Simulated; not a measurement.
# F on a two-dimensional sheet of InSe of the M2X2 type: a probe moved over the surface at fixed height, part 2 of 2

A grid of calculations on F on a two-dimensional sheet of InSe of the M2X2 type (4 atoms of substrate and one adsorbate in a 1 × 1 cell), to see where the energy is lowest and how it rises around there.

DFT PBE+D3(BJ), scalar-relativistic, plane waves, PAW. Earlier steps stand in the parts before.

## (10) Grid point (3/9, 6/9) of the map's two axes

The input, input.yaml:

```yaml
crystal:
  lattice:
    - [4.0270578077, 0.0, 0.0]
    - [-2.0135289038, 3.487534364, 0.0]
    - [0.0, 0.0, 22.4860487155]
  atoms:
    - { symbol: In, position: [0.0, 0.0, 0.3598060455] }
    - { symbol: In, position: [0.0, 0.0, 0.2354985758] }
    - { symbol: Se, position: [0.3333333333, 0.6666666667, 0.4174165428] }
    - { symbol: Se, position: [0.3333333333, 0.6666666667, 0.1778880785] }
    - { symbol: F, position: [0.6666666667, 1.3333333333, 0.5285965919], spin: 1.0 }
basis:
  ecutwfc: 420
kpoints:
  mp_grid: { grid: [9, 9, 1] }
hamiltonian:
  xc: pbe
  pseudopotentials: { kind: paw, paw: { folder: soft_1 } }
  dispersion: d3bj
scf:
  occupations: { method: gaussian, width: 0.05 }
output:
  forces: true
  eigenvalues: true
  populations: true
magnetization:
  spin_polarized: true
efield:
  axis: 3
  dipole_correction: true
  ramp_width: 0.04
```

On the command line:

```
> dft run input.yaml --threads 1 --pin off --max-ram 3072MiB --backend cpu --events-out ev --progress --plain --runs-dir out
```

Standard output, cut to the lines that bear on the results:

```text
[...]
SCF converged after 19 iterations
Magnetization: 0.9522 μB (32.9761 up, 32.0239 down)
Absolute magnetization: 0.9725 μB (∫|ρ↑−ρ↓|, with the PAW one-centre terms)
Spin contamination: 0.0068 ħ² per cell (⟨S²⟩ above its minimum at these occupations)
Per-site moments (μB) at R_I (Å): [(0.006795567525108201, 1.097891572359727), (0.012129252881374487, 1.097891572359727), (0.07480526957644741, 1.097891572359727), (0.037068395750711296, 1.097891572359727), (0.7422179335055892, 1.4082952702394478)]
Free energy (F): -22941.916422 eV
[...]
E sigma→0 (E₀):  -22941.908724 eV
Entropy (-TS):   -0.015397 eV (-3.079 meV/atom)
Fermi energy:    -2.473656 eV
Dipole field:    D = -0.199829 V/Å  (p = -0.348752 e·Å, saw-weighted, corrected)
Work function:   Φ+ = 10.0983 eV   Φ− = 5.6050 eV
Levels:          The Fermi level and band energies are counted from a zero that moves with the ramp; work functions are not
[...]
--- Forces (eV/Å), atoms counted from 1 ---
  atom   1  In     0.00000000    -0.00000000     0.54609474
  atom   2  In     0.00000000    -0.00000000    -0.05133844
  atom   3  Se    -0.00000000     0.00000000    -0.01955397
  atom   4  Se    -0.00000000     0.00000000    -0.00472256
  atom   5  F     -0.00000000    -0.00000000    -0.47048676
[...]
--- Band table (eV; the first three rows and the last of 24) ---
[...]
--- Löwdin populations: 5 sites ---
  site symbol       q [e]    m [muB]
     0     In     12.7722     0.0125
     1     In     12.7571     0.0257
     2     Se     15.9350     0.1103
     3     Se     16.1698     0.0593
     4      F      7.2237     0.7454
  spilling = 0.002188 (of n_electrons = 65.000000)
```

It took 53 s on 1 thread of Arm Neoverse V1, shared host; peak memory 0.59 GiB.

Read from this run: work function 10.10 eV (top face), 5.60 eV (bottom face); dipole along +c -0.349 e·Å per cell.

## (11) All points together

19 points were computed, 62 more follow by symmetry. Energies in meV, from the lowest computed point:

| position of F5 along the second surface vector, from above Se3 ↓, position of F5 along the first surface vector, from above Se3 → | 0/9 | 1/9 | 2/9 | 3/9 | 4/9 | 5/9 | 6/9 | 7/9 | 8/9 |
| --- | --- | --- | --- | --- | --- | --- | --- | --- | --- |
| 8/9 | 31 | 87 | 181 | 285 | 363 | 285 | 181 | 87 | 31 |
| 7/9 | 113 | 181 | 270 | 354 | 354 | 270 | 181 | 113 | 87 |
| 6/9 | 219 | 285 | 354 | 432 | 354 | 285 | 219 | 180 | 180 |
| 5/9 | 322 | 363 | 354 | 354 | 363 | 322 | 282 | 267 | 282 |
| 4/9 | 322 | 285 | 270 | 285 | 322 | 360 | 350 | 350 | 360 |
| 3/9 | 219 | 181 | 181 | 219 | 282 | 350 | 430 | 350 | 282 |
| 2/9 | 113 | 87 | 113 | 180 | 267 | 350 | 350 | 267 | 180 |
| 1/9 | 31 | 31 | 87 | 180 | 282 | 360 | 282 | 180 | 87 |
| 0/9 | 0 | 31 | 113 | 219 | 322 | 322 | 219 | 113 | 31 |

Geometry at the lowest point:

```xyz
5
Lattice="4.027 0.000 0.000 -2.014 3.488 0.000 0.000 0.000 22.486" Properties=species:S:1:pos:R:3 pbc="T T T"
In    0.000    0.000    8.091
In    0.000    0.000    5.295
Se    0.000    2.325    9.386
Se    0.000    2.325    4.000
F     0.000    2.325   11.886
```

The magnetic moment (μB per cell) at each point:

```
position of F5 along the second surface vector, from above Se3 ↓, position of F5 along the first surface vector, from above Se3 →    0/9    1/9    2/9    3/9    4/9    5/9    6/9    7/9    8/9
                                                                                                                              8/9  1.000  1.000  1.000  0.998  0.999  0.998  1.000  1.000  1.000
                                                                                                                              7/9  1.000  1.000  0.999  0.944  0.944  0.999  1.000  1.000  1.000
                                                                                                                              6/9  1.000  0.998  0.944  0.952  0.944  0.998  1.000  1.000  1.000
                                                                                                                              5/9  0.992  0.999  0.944  0.944  0.999  0.992  1.000  1.000  1.000
                                                                                                                              4/9  0.992  0.998  0.999  0.998  0.992  0.999  0.971  0.971  0.999
                                                                                                                              3/9  1.000  1.000  1.000  1.000  1.000  0.971  0.963  0.971  1.000
                                                                                                                              2/9  1.000  1.000  1.000  1.000  1.000  0.971  0.971  1.000  1.000
                                                                                                                              1/9  1.000  1.000  1.000  1.000  1.000  0.999  1.000  1.000  1.000
                                                                                                                              0/9  1.000  1.000  1.000  1.000  0.992  0.992  1.000  1.000  1.000
```

On the same grid, dipole moment (e·Å):

| position of F5 along the second surface vector, from above Se3 ↓, position of F5 along the first surface vector, from above Se3 → | 0/9 | 1/9 | 2/9 | 3/9 | 4/9 | 5/9 | 6/9 | 7/9 | 8/9 |
| --- | --- | --- | --- | --- | --- | --- | --- | --- | --- |
| 8/9 | −0.340 | −0.335 | −0.324 | −0.314 | −0.329 | −0.314 | −0.324 | −0.335 | −0.340 |
| 7/9 | −0.332 | −0.324 | −0.314 | −0.314 | −0.314 | −0.314 | −0.324 | −0.332 | −0.335 |
| 6/9 | −0.320 | −0.314 | −0.314 | −0.349 | −0.314 | −0.314 | −0.320 | −0.324 | −0.324 |
| 5/9 | −0.313 | −0.329 | −0.314 | −0.314 | −0.329 | −0.313 | −0.314 | −0.315 | −0.314 |
| 4/9 | −0.313 | −0.314 | −0.314 | −0.314 | −0.313 | −0.329 | −0.313 | −0.313 | −0.329 |
| 3/9 | −0.320 | −0.324 | −0.324 | −0.320 | −0.314 | −0.313 | −0.349 | −0.313 | −0.314 |
| 2/9 | −0.332 | −0.335 | −0.332 | −0.324 | −0.315 | −0.313 | −0.313 | −0.315 | −0.324 |
| 1/9 | −0.340 | −0.340 | −0.335 | −0.324 | −0.314 | −0.329 | −0.314 | −0.324 | −0.335 |
| 0/9 | −0.343 | −0.340 | −0.332 | −0.320 | −0.313 | −0.313 | −0.320 | −0.332 | −0.340 |

Energy (meV) at eleven even steps along the easiest path on the interpolated surface, from (0/9, 0/9) of the map's two axes: 0, 19, 79, 166, 260, 348, 279, 186, 95, 28, 0.

## (12) Results

The summary covers parts 1 to 2.

| quantity | value |
| --- | --- |
| lowest point | the top site over a surface Se atom, (0/9, 0/9) of the map's two axes |
| highest computed point | (3/9, 6/9) of the map's two axes, 432 meV above the lowest |
| magnetic moment (μB per cell) | 0.944 at (2/9, 5/9) of the map's two axes to 1.000 at (0/9, 0/9) of the map's two axes; 1.000 at the lowest point |
| dipole moment (e·Å) | −0.349 at (6/9, 3/9) of the map's two axes to −0.313 at (5/9, 2/9) of the map's two axes; −0.343 at the lowest point |
| time for all points | 62 min on 1 thread, shared host |

In words: The lowest computed point is at the top site over a surface Se atom, (0/9, 0/9) of the map's two axes. No other kind of well shows on this grid. The highest computed point, a threefold hollow, (3/9, 6/9) of the map's two axes, lies 432 meV above the lowest. On the interpolated surface the easiest way out of the lowest well to its copy in the next cell or period passes a barrier of about 350 meV. The host is rigid and the atom is kept to this plane, so wells and barriers of the map are not those of diffusion. The gap on the mesh closes on part of the grid.

Spin-orbit coupling is left out, though the cell holds In; it can move the gap.
